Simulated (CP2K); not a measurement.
# C2H6F2Si2 (SMILES F[SiH](F)/C=C\[SiH3]): GFN2-xTB

Aim: the vertical electron affinity of C2H6F2Si2 at GFN2-xTB, from 2 runs. 

Program for the calculation: CP2K 2026.2.

1 further run of the same task is left out (set aside as unsound or not needed).

### Step 1. The system as given

C2H6F2Si2: 12 atoms, total charge 0, spin state singlet. As SMILES, `F[SiH](F)/C=C\[SiH3]`. The shape comes from a force field and isn't a relaxed structure. This is one conformer, not always the lowest.

Bond lengths: F1–Si2 1.611 Å, Si2–F3 1.589 Å, Si2–C4 1.821 Å, C4–C5 1.343 Å, C5–Si6 1.845 Å, Si2–H7 1.506 Å, C4–H8 1.058 Å, C5–H9 1.091 Å, Si6–H10 1.496 Å, Si6–H11 1.479 Å, Si6–H12 1.470 Å. Some angles: F1–Si2–F3 107.2°, F1–Si2–C4 109.5°, F3–Si2–C4 109.1°, Si2–C4–C5 129.1°, C4–C5–Si6 131.7°, F1–Si2–H7 110.3°, F3–Si2–H7 109.7°, C4–Si2–H7 110.9°, Si2–C4–H8 114.0°, C5–C4–H8 116.9°.

### Step 2. Energy and gradient at GFN2-xTB

molecule.pdb reads:

```
HETATM    1 F    MOL A   1       1.564  -1.208  -1.104  1.00  0.00           F
HETATM    2 Si   MOL A   1       1.864   0.148  -0.288  1.00  0.00          SI
HETATM    3 F    MOL A   1       1.799   1.347  -1.328  1.00  0.00           F
HETATM    4 C    MOL A   1       0.580   0.389   0.981  1.00  0.00           C
HETATM    5 C    MOL A   1      -0.746   0.195   0.892  1.00  0.00           C
HETATM    6 Si   MOL A   1      -1.813  -0.374  -0.501  1.00  0.00          SI
HETATM    7 H    MOL A   1       3.233   0.091   0.337  1.00  0.00           H
HETATM    8 H    MOL A   1       0.954   0.715   1.916  1.00  0.00           H
HETATM    9 H    MOL A   1      -1.380   0.370   1.763  1.00  0.00           H
HETATM   10 H    MOL A   1      -1.334   0.225  -1.786  1.00  0.00           H
HETATM   11 H    MOL A   1      -1.689  -1.836  -0.689  1.00  0.00           H
HETATM   12 H    MOL A   1      -3.215  -0.006  -0.255  1.00  0.00           H
END
```

gas.inp reads:

```
&GLOBAL
 PROJECT_NAME gas
 RUN_TYPE ENERGY_FORCE
 PRINT_LEVEL MEDIUM
&END
&FORCE_EVAL
 METHOD QUICKSTEP
 &DFT
  CHARGE 0
  MULTIPLICITY 1
  &QS
   METHOD XTB
   EPS_DEFAULT 1.0E-10
   &XTB
    GFN_TYPE TBLITE
    &TBLITE
     METHOD GFN2
    &END
    CHECK_ATOMIC_CHARGES F
   &END
  &END
  &POISSON
   PERIODIC NONE
   POISSON_SOLVER ANALYTIC
  &END
  &SCF
   SCF_GUESS ATOMIC
   EPS_SCF 1.0E-07
   MAX_SCF 150
   ADDED_MOS 2
   &DIAGONALIZATION
    ALGORITHM STANDARD
   &END
   &MIXING
    METHOD DIRECT_P_MIXING
    ALPHA 0.4
   &END
  &END
  &PRINT
   &MOMENTS
    PERIODIC F
    REFERENCE COM
    MAX_MOMENT 1
   &END
   &MO ON
    ENERGIES T
    OCCUPATION_NUMBERS T
    NDIGITS 6
    &EACH
     QS_SCF 0
    &END
    ADD_LAST NUMERIC
   &END
   &HIRSHFELD OFF
   &END
  &END
 &END
 &SUBSYS
  &CELL
   ABC [angstrom] 14.4 11.2 11.7
   PERIODIC NONE
  &END
  &TOPOLOGY
   COORD_FILE_NAME molecule.pdb
   COORD_FILE_FORMAT PDB
   CONN_FILE_FORMAT OFF
   &CENTER_COORDINATES
   &END
  &END
 &END
 &PRINT
  &FORCES ON
  &END
 &END
&END
```

Command:

```bash
OMP_NUM_THREADS=1 cp2k.psmp -i gas.inp > gas.out 2>&1
```

Log:

```text
CP2K| version string:                                       CP2K version 2026.2
[...]
 GLOBAL| Method name                                                        CP2K
[...]
 GLOBAL| Run type                                                   ENERGY_FORCE
[...]
                             - Atoms:                                         12
[...]
                             - Spherical basis functions:                     40
[...]
 Number of electrons:                                                         36
[...]
  *** SCF run converged in    22 steps ***
[...]
  Fermi energy:                                                -0.30120333374002
[...]
 TB_DIPOLE| Moment [Debye]         -0.28575676       0.00578073       1.50814230
 TB_DIPOLE| Derivative [a.u.]       0.00000000       0.00000000       0.00000000
[...]
 ENERGY| Total FORCE_EVAL ( QS ) energy [hartree]            -20.340481786951145
 FORCES| Atomic forces [hartree/bohr]
 FORCES|   Atom     x               y               z               |f|
 FORCES|      1  4.13479062E-03  7.80490291E-03  1.66851664E-05   8.83251274E-03
 FORCES|      2  2.58308003E-02 -1.34641485E-02 -6.60807164E-04   2.91367501E-02
 FORCES|      3  2.22783212E-03  2.01711416E-03 -7.79132112E-03   8.35084848E-03
 FORCES|      4 -3.39158265E-02 -3.60233967E-03  3.51044188E-03   3.42867808E-02
 FORCES|      5  7.31527885E-03  4.62224685E-03  1.47081290E-02   1.70648038E-02
 FORCES|      6 -1.29646744E-04 -8.38966361E-03 -3.35839685E-02   3.46162708E-02
 FORCES|      7 -1.57907969E-02 -1.23983172E-04 -1.20749610E-02   1.98788663E-02
 FORCES|      8  5.57097211E-03  6.28765214E-03  1.78474966E-02   1.97257049E-02
 FORCES|      9  8.35656466E-03  2.78393173E-03  4.52083067E-03   9.90052315E-03
 FORCES|     10 -4.42283894E-03 -1.70815463E-03  8.65715924E-03   9.87044592E-03
 FORCES|     11 -1.69840872E-03  3.63009843E-03  3.62476888E-03   5.40380942E-03
 FORCES|     12  2.52127915E-03  1.42343397E-04  1.22554642E-03   2.80696887E-03
 FORCES| Sum     2.25514052E-17 -3.67598747E-16 -1.25333771E-16
[...]
```

It took 1.1 s on 1 thread of Intel Xeon 6975P-C (Granite Rapids), shared host; peak memory 0.19 GiB.

### Step 3. The doublet anion at the same level

molecule.pdb is that of step 2.

job.inp reads:

```
&FORCE_EVAL
   METHOD QUICKSTEP
   &DFT
      CHARGE -1
      MULTIPLICITY 2
      UNRESTRICTED_KOHN_SHAM T
      # Quickstep
      &QS
         METHOD XTB
         EPS_DEFAULT 1.0E-10
         &XTB
            GFN_TYPE TBLITE
            &TBLITE
               METHOD GFN2
            &END TBLITE
            CHECK_ATOMIC_CHARGES F
         &END XTB
      &END QS
      # no periodic images
      &POISSON
         PERIODIC NONE
         POISSON_SOLVER ANALYTIC
      &END POISSON
      &SCF
         SCF_GUESS ATOMIC
         EPS_SCF 1.0E-07
         MAX_SCF 150
         ADDED_MOS 4
         &DIAGONALIZATION
            ALGORITHM STANDARD
         &END DIAGONALIZATION
         &MIXING
            METHOD DIRECT_P_MIXING
            ALPHA 0.4
         &END MIXING
      &END SCF
      # extra output
      &PRINT
         &MOMENTS
            PERIODIC F
            REFERENCE COM
            MAX_MOMENT 1
         &END MOMENTS
         &MO ON
            ENERGIES T
            OCCUPATION_NUMBERS T
            NDIGITS 6
            &EACH
               QS_SCF 0
            &END EACH
            ADD_LAST NUMERIC
         &END MO
         &HIRSHFELD OFF
         &END HIRSHFELD
      &END PRINT
   &END DFT
   &SUBSYS
      # vacuum box
      &CELL
         ABC 14.4 11.2 11.7
         PERIODIC NONE
      &END CELL
      &TOPOLOGY
         COORD_FILE_NAME molecule.pdb
         COORD_FILE_FORMAT PDB
         CONN_FILE_FORMAT OFF
         &CENTER_COORDINATES
         &END CENTER_COORDINATES
      &END TOPOLOGY
   &END SUBSYS
   # extra output
   &PRINT
      &FORCES ON
      &END FORCES
   &END PRINT
&END FORCE_EVAL

&GLOBAL
   PROJECT_NAME job
   RUN_TYPE ENERGY_FORCE
   PRINT_LEVEL MEDIUM
&END GLOBAL
```

Command:

```bash
OMP_NUM_THREADS=1 cp2k.psmp -i job.inp > job.out 2>&1
```

Log:

```text
CP2K| version string:                                       CP2K version 2026.2
[...]
 GLOBAL| Method name                                                        CP2K
[...]
 GLOBAL| Run type                                                   ENERGY_FORCE
[...]
                             - Atoms:                                         12
[...]
                             - Spherical basis functions:                     40
[...]
 Number of electrons:                                                         19
[...]
  *** SCF run converged in    21 steps ***
[...]
  Fermi energy:                                                -0.04598171705953
[...]
 TB_DIPOLE| Moment [Debye]          2.43797641       0.15559860      -0.24052855
 TB_DIPOLE| Derivative [a.u.]       0.00000000       0.00000000       0.00000000
[...]
 ENERGY| Total FORCE_EVAL ( QS ) energy [hartree]            -20.499326683257586
 FORCES| Atomic forces [hartree/bohr]
 FORCES|   Atom     x               y               z               |f|
 FORCES|      1  8.16682893E-03 -4.12675762E-03 -1.60463012E-02   1.84718977E-02
 FORCES|      2 -1.43903926E-02 -1.06366311E-02  5.57098587E-02   5.85133291E-02
 FORCES|      3  9.76601983E-03  1.43212790E-02 -2.99698963E-02   3.46217975E-02
 FORCES|      4  5.35780884E-02  5.15910026E-04 -1.23058912E-02   5.49755644E-02
 FORCES|      5 -7.48155325E-02 -1.00312136E-02 -1.24770004E-02   7.65092458E-02
 FORCES|      6  3.09201013E-02  1.04927469E-02  7.75338840E-03   3.35598784E-02
 FORCES|      7 -8.00225867E-03  5.01955688E-04 -1.42340641E-02   1.63369729E-02
 FORCES|      8  6.40721892E-03  7.04201462E-03  2.13356665E-02   2.33634991E-02
 FORCES|      9  6.18457120E-03  3.41268268E-03  8.18108890E-03   1.08085864E-02
 FORCES|     10 -6.56374641E-03 -3.25334650E-03 -8.63208174E-04   7.37645977E-03
 FORCES|     11 -6.60422236E-03 -6.57596429E-03 -6.21354993E-03   1.12012170E-02
 FORCES|     12 -4.64667609E-03 -1.66267592E-03 -8.70091273E-04   5.01130210E-03
 FORCES| Sum     3.64291930E-17  1.05384451E-16  2.24755110E-16
[...]
```

It took 1.1 s on 1 thread of Intel Xeon 6975P-C (Granite Rapids), shared host; peak memory 0.19 GiB.

### Step 4. Results

Level: GFN2-xTB.

```
                                                    quantity         value
                             singlet C2H6F2Si2: total energy  -20.34048 Eh
singlet C2H6F2Si2: dipole moment (from atomic charges alone)        1.53 D
                              singlet C2H6F2Si2: HOMO energy     -10.82 eV
                              singlet C2H6F2Si2: LUMO energy      -7.32 eV
                            singlet C2H6F2Si2: HOMO–LUMO gap       3.50 eV
                 singlet C2H6F2Si2: largest force on an atom    1.780 eV/Å
                                 doublet anion: total energy  -20.49933 Eh
           doublet anion: HOMO energy (highest over α and β)      -1.38 eV
            doublet anion: LUMO energy (lowest over α and β)      -1.12 eV
                     doublet anion: largest force on an atom    3.934 eV/Å
           vertical electron affinity (to the doublet anion)      4.322 eV
```

In words: At fixed nuclei the extra electron is bound by 4.32 eV (417 kJ/mol). The largest force (singlet C2H6F2Si2) is 1.78 eV/Å: the shape isn't a stationary point for this species at this level. A minimal valence basis can't be trusted even for the sign of an electron affinity. No empirical shift is applied, and without it xTB methods put this difference several eV too high. The dipole (singlet C2H6F2Si2) comes from point charges on the atoms alone, without atomic dipoles, so it is partial.
